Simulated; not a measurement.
# MnV: the cost of one run

Computed with an electronic-structure code (DFT PBEsol, scalar-relativistic, plane waves, PAW, unless a step's input says otherwise).

### Step 1. Starting point

Symmetry: Pm-3m, No. 221, cubic system. The conventional cell has a = 2.900 Å, b = 2.900 Å, c = 2.900 Å, α = 90.00°, β = 90.00°, γ = 90.00°. Mn (site symmetry m-3m) has 8 V at 2.51 Å in its first shell of neighbours. V (site symmetry m-3m) has 8 Mn at 2.51 Å in its first shell of neighbours.

Coordinates:

```
CELL_PARAMETERS angstrom
2.90000 0.00000 0.00000
0.00000 2.90000 0.00000
0.00000 0.00000 2.90000
ATOMIC_POSITIONS crystal
Mn 0.00000 0.00000 0.00000
V 0.50000 0.50000 0.50000
```

The cell is taken as given, not relaxed at this level.

### Step 2. Zero of energy

Reference values: F = -6754.6129 eV; pressure -15.15 GPa; largest force 0.000 eV/Å; gap on the mesh none (metal). It was computed beforehand with the settings of the runs below.

### Step 3. Setting up biaxial against axial strain

The cell is strained by p along both x and y and by q along z, with fractional coordinates fixed.

### Step 4. At p = -0.050, q = -0.050

Input file input.yaml:

```yaml
crystal:
  lattice:
    - [2.755, 0.0, 0.0]
    - [0.0, 2.755, 0.0]
    - [0.0, 0.0, 2.755]
  atoms:
    - { symbol: Mn, position: [0.0, 0.0, 0.0] }
    - { symbol: V, position: [0.5, 0.5, 0.5] }
basis:
  ecutwfc: 420
kpoints:
  mp_grid: { grid: [16, 16, 16] }
hamiltonian:
  xc: pbesol
scf:
  occupations: { method: gaussian, width: 0.15 }
output:
  forces: true
  stress: true
  eigenvalues: true
```

Launch:

```
dft run input.yaml --threads 1 --pin off --max-ram 2560MiB --backend cpu --events-out ev --progress --plain --runs-dir out
```

**Question.** How long does this run take on 1 thread of Arm Neoverse V1, shared host, and how much memory does it need?

About 3.8 s, with a peak of 0.34 GiB.
